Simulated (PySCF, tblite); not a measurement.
# SnHBr: diradical character, part 3 of 3

tblite 0.8.0 and PySCF 2.14.0. Atoms count from 0. The steps go on from the part before.

## Step 18: Diradical character: CASSCF and SC-NEVPT2/def2-TZVP (2,2), geometry of multiplicity 1

What the job is given:

```
{"job": {"kind": "cas", "basis": "def2-TZVP", "active": "natural", "max": 8, "orbitals": "low", "conv": 0.003}, "charge": 0, "high_spin_multiplicity": 3}
Sn    -0.339425     0.942975     0.019659
Br     1.776131    -0.463666    -0.110134
H     -1.413845    -0.484285     0.065367
```

Level: CASSCF and SC-NEVPT2/def2-TZVP spin states, gas phase.

The log of the run:

```text
start orbitals: natural orbitals of the high-spin HF determinant (converged)
active space: 2 electrons in 2 orbitals, 28 closed; orbitals optimised for multiplicities 1
macro   0  E = -2786.3924448839  dE =  0.000e+00  |g| = 2.896e-01
macro   1  E = -2786.4051031539  dE = -1.266e-02  |g| = 1.044e-01
macro   2  E = -2786.4071510052  dE = -2.048e-03  |g| = 7.750e-02
macro   3  E = -2786.4083400695  dE = -1.189e-03  |g| = 2.133e-02
macro   4  E = -2786.4084106310  dE = -7.056e-05  |g| = 6.250e-03
macro   5  E = -2786.4084211711  dE = -1.054e-05  |g| = 3.249e-03
macro   6  E = -2786.4084229577  dE = -1.787e-06  |g| = 1.459e-03
CASSCF converged, mean energy = -2786.4084229577
2S+1 = 3  root 0  E(CAS) = -2786.24940979  E(NEVPT2) = -2786.83623140  occupations 1.000 1.000
2S+1 = 1  root 0  E(CAS) = -2786.40842296  E(NEVPT2) = -2786.96495811  occupations 1.941 0.059
2S+1 = 1  root 1  E(CAS) = -2786.06920496  E(NEVPT2) = -2786.80677215  occupations 1.000 1.000
2S+1 = 1  root 2  E(CAS) = -2785.87681304  E(NEVPT2) = -2786.66007197  occupations 1.941 0.059
D(spin-spin) = -0.2755 cm-1, E/D = 0.005
```

It took 3 s on 1 thread of Arm Neoverse V2, shared host; peak memory 0.36 GiB.

J and the spin gap of this run are not to be taken as properties: the orbitals were optimised for multiplicity 1 alone, so the other state lies too high.

## Step 19: Diradical character: CASSCF and SC-NEVPT2/def2-TZVP (2,2), geometry of multiplicity 1

What the job is given:

```
{"job": {"kind": "cas", "basis": "def2-TZVP", "active": "natural", "max": 8, "fc": false}, "charge": 0, "high_spin_multiplicity": 3}
Sn    -0.339425     0.942975     0.019659
Br     1.776131    -0.463666    -0.110134
H     -1.413845    -0.484285     0.065367
```

Method: CASSCF and SC-NEVPT2/def2-TZVP spin states, gas phase.

The log of the run:

```text
start orbitals: natural orbitals of the high-spin HF determinant (converged)
active space: 2 electrons in 2 orbitals, 28 closed; orbitals optimised for multiplicities 3 1
macro   0  E = -2786.3647755090  dE =  0.000e+00  |g| = 1.491e-01
macro   1  E = -2786.3670722753  dE = -2.297e-03  |g| = 5.278e-02
macro   2  E = -2786.3675714222  dE = -4.991e-04  |g| = 1.894e-02
macro   3  E = -2786.3676940873  dE = -1.227e-04  |g| = 9.410e-03
macro   4  E = -2786.3677280255  dE = -3.394e-05  |g| = 3.555e-03
macro   5  E = -2786.3677310370  dE = -3.012e-06  |g| = 1.555e-03
macro   6  E = -2786.3677315940  dE = -5.570e-07  |g| = 6.056e-04
macro   7  E = -2786.3677316506  dE = -5.661e-08  |g| = 2.334e-04
CASSCF converged, mean energy = -2786.3677316506
2S+1 = 3  root 0  E(CAS) = -2786.33576016  E(NEVPT2) = -2787.02631197  occupations 1.000 1.000
2S+1 = 1  root 0  E(CAS) = -2786.39970314  E(NEVPT2) = -2787.10362595  occupations 1.942 0.058
2S+1 = 1  root 1  E(CAS) = -2786.24054770  E(NEVPT2) = -2786.99618362  occupations 1.000 1.000
2S+1 = 1  root 2  E(CAS) = -2786.11487726  E(NEVPT2) = -2786.86102957  occupations 1.942 0.058
D(spin-spin) = -0.1298 cm-1, E/D = 0.168
```

It took 3.6 s on 1 thread of Arm Neoverse V2, shared host; peak memory 0.36 GiB.

From this job:

| quantity | value |
| --- | --- |
| low less high spin (NEVPT2) | -48.5 kcal/mol |
| diradical index y0 | 0.06 |

## Step 20: Diradical character: PBE/def2-TZVP, other SCF options, geometry of multiplicity 1

What the job is given:

```
{"job": {"kind": "bs", "xc": "PBE", "basis": "def2-TZVP", "rks": true, "grid": 1, "scf": {"conv": 0.01, "max_cycle": 62}}, "charge": 0, "high_spin_multiplicity": 3}
Sn    -0.339425     0.942975     0.019659
Br     1.776131    -0.463666    -0.110134
H     -1.413845    -0.484285     0.065367
```

With the program's defaults for keys left out, this is: PBE/def2-TZVP high-spin, broken-symmetry and restricted single points, gas phase.

The log of the run:

```text
high-spin state, multiplicity 3
final grid: 17832 points
cycle   1  E = -2785.3601247245  dE = -3.432e+01  |g| = 2.480e+00  |ddm| = 2.145e+01
cycle   2  E = -2714.2779923527  dE =  7.108e+01  |g| = 7.658e+00  |ddm| = 1.218e+01
cycle   3  E = -2788.4370783305  dE = -7.416e+01  |g| = 5.787e-01  |ddm| = 1.052e+01
cycle   4  E = -2788.5079623166  dE = -7.088e-02  |g| = 5.078e-01  |ddm| = 1.425e+00
cycle   5  E = -2788.6268887672  dE = -1.189e-01  |g| = 1.421e-01  |ddm| = 7.592e-01
cycle   6  E = -2788.6348541677  dE = -7.965e-03  |g| = 6.364e-02  |ddm| = 2.452e-01
converged SCF energy = -2788.6348541677

broken-symmetry state, M_S = 0, start: spins of the second site flipped
final grid: 17832 points
cycle   1  E = -2788.6927898150  dE = -7.070e-02  |g| = 1.200e-01  |ddm| = 1.034e+00
cycle   2  E = -2788.6883102939  dE =  4.480e-03  |g| = 1.496e-01  |ddm| = 3.825e-01
cycle   3  E = -2788.7039363649  dE = -1.563e-02  |g| = 4.309e-02  |ddm| = 2.401e-01
cycle   4  E = -2788.7049328437  dE = -9.965e-04  |g| = 1.830e-02  |ddm| = 7.388e-02
converged SCF energy = -2788.7049328437

<S^2> high spin = 2.0030, broken symmetry = 0.0039
E(HS) - E(BS) = 15380.49 cm-1
J_noodleman = -15380.49 cm-1
J_unprojected = -7690.25 cm-1
J_yamaguchi = -7693.77 cm-1

restricted closed-shell singlet
final grid: 17832 points
cycle   1  E = -2788.6656911941  dE =  2.666e-02  |g| = 3.492e-01  |ddm| = 6.271e-01
cycle   2  E = -2788.5892353203  dE =  7.646e-02  |g| = 6.270e-01  |ddm| = 1.186e+00
cycle   3  E = -2788.7043113277  dE = -1.151e-01  |g| = 5.081e-02  |ddm| = 7.648e-01
cycle   4  E = -2788.7052349040  dE = -9.236e-04  |g| = 1.381e-02  |ddm| = 9.248e-02
converged SCF energy = -2788.7052349040
```

It took 5.4 s on 1 thread of Arm Neoverse V2, shared host; peak memory 0.36 GiB.

**Diagnosis.** The input is at fault (SCF threshold too loose), so its values are no properties of the molecule.

## Step 21: The levels compared

J for H = −2J S1·S2; the gap is low spin less high spin (projected; unprojected where the broken-symmetry state collapsed; or NEVPT2):

| step | level | geometry | J (cm⁻¹) | gap (kcal/mol) | time |
| --- | --- | --- | --- | --- | --- |
| 5 | CASSCF and SC-NEVPT2/def2-TZVP (2,2) | geometry of multiplicity 3 | – | -37.3 | 3.3 s |
| 8 | PBE/def2-TZVP | geometry of multiplicity 3 | – | -34.5 | 8.9 s |
| 9 | r2SCAN/def2-TZVP | geometry of multiplicity 3 | – | -30.5 | 17 s |
| 11 | CASSCF and SC-NEVPT2/def2-TZVP (2,2) | geometry of multiplicity 3 | – | -37.5 | 3.6 s |
| 13 | CASSCF and SC-NEVPT2/def2-TZVP (2,2) | geometry of multiplicity 1 | – | -48.2 | 3.3 s |
| 15 | HF/def2-TZVP | geometry of multiplicity 1 | – | -31.9 | 2.5 s |
| 16 | PBE/def2-TZVP | geometry of multiplicity 1 | – | -43.1 | 9.3 s |
| 17 | r2SCAN/def2-TZVP | geometry of multiplicity 1 | – | -40.2 | 16 s |
| 19 | CASSCF and SC-NEVPT2/def2-TZVP (2,2) | geometry of multiplicity 1 | – | -48.5 | 3.6 s |

CASSCF times leave out a start SCF that an earlier step had already made.

## Step 22: Summary of results

This closing draws on all 3 parts.

| quantity | value |
| --- | --- |
| low less high spin (NEVPT2) (step 5, CASSCF and SC-NEVPT2/def2-TZVP (2,2), geometry of multiplicity 3) | -37.3 kcal/mol |
| diradical index y0 (step 5, CASSCF and SC-NEVPT2/def2-TZVP (2,2), geometry of multiplicity 3) | 0.07 |
| relaxed multiplicity 1 less 3 (PBE0-D3(BJ)/def2-SVP, unprojected, ⟨S²⟩ 0.00 and 2.01) | -38.9 kcal/mol |
| runs | 0 failed, 2 ended on unsound input |

**Reading.** Step 6 is set aside for J and the spin gap: the orbitals were optimised for multiplicity 3 alone, so the other state lies too high. Step 7 is set aside for J and the spin gap: the broken-symmetry state has ⟨S²⟩ 0.18 where antiparallel sites give about 1.0, so the electrons meant to stay apart are largely paired. Step 10 is set aside for J and the spin gap: the orbitals were optimised for multiplicity 1 alone, so the other state lies too high. In steps 5, 11, 13, 19 y0 is under 0.15: in the low-spin state the magnetic electrons pair up in one orbital, so J is a formal number and only the gap is given.
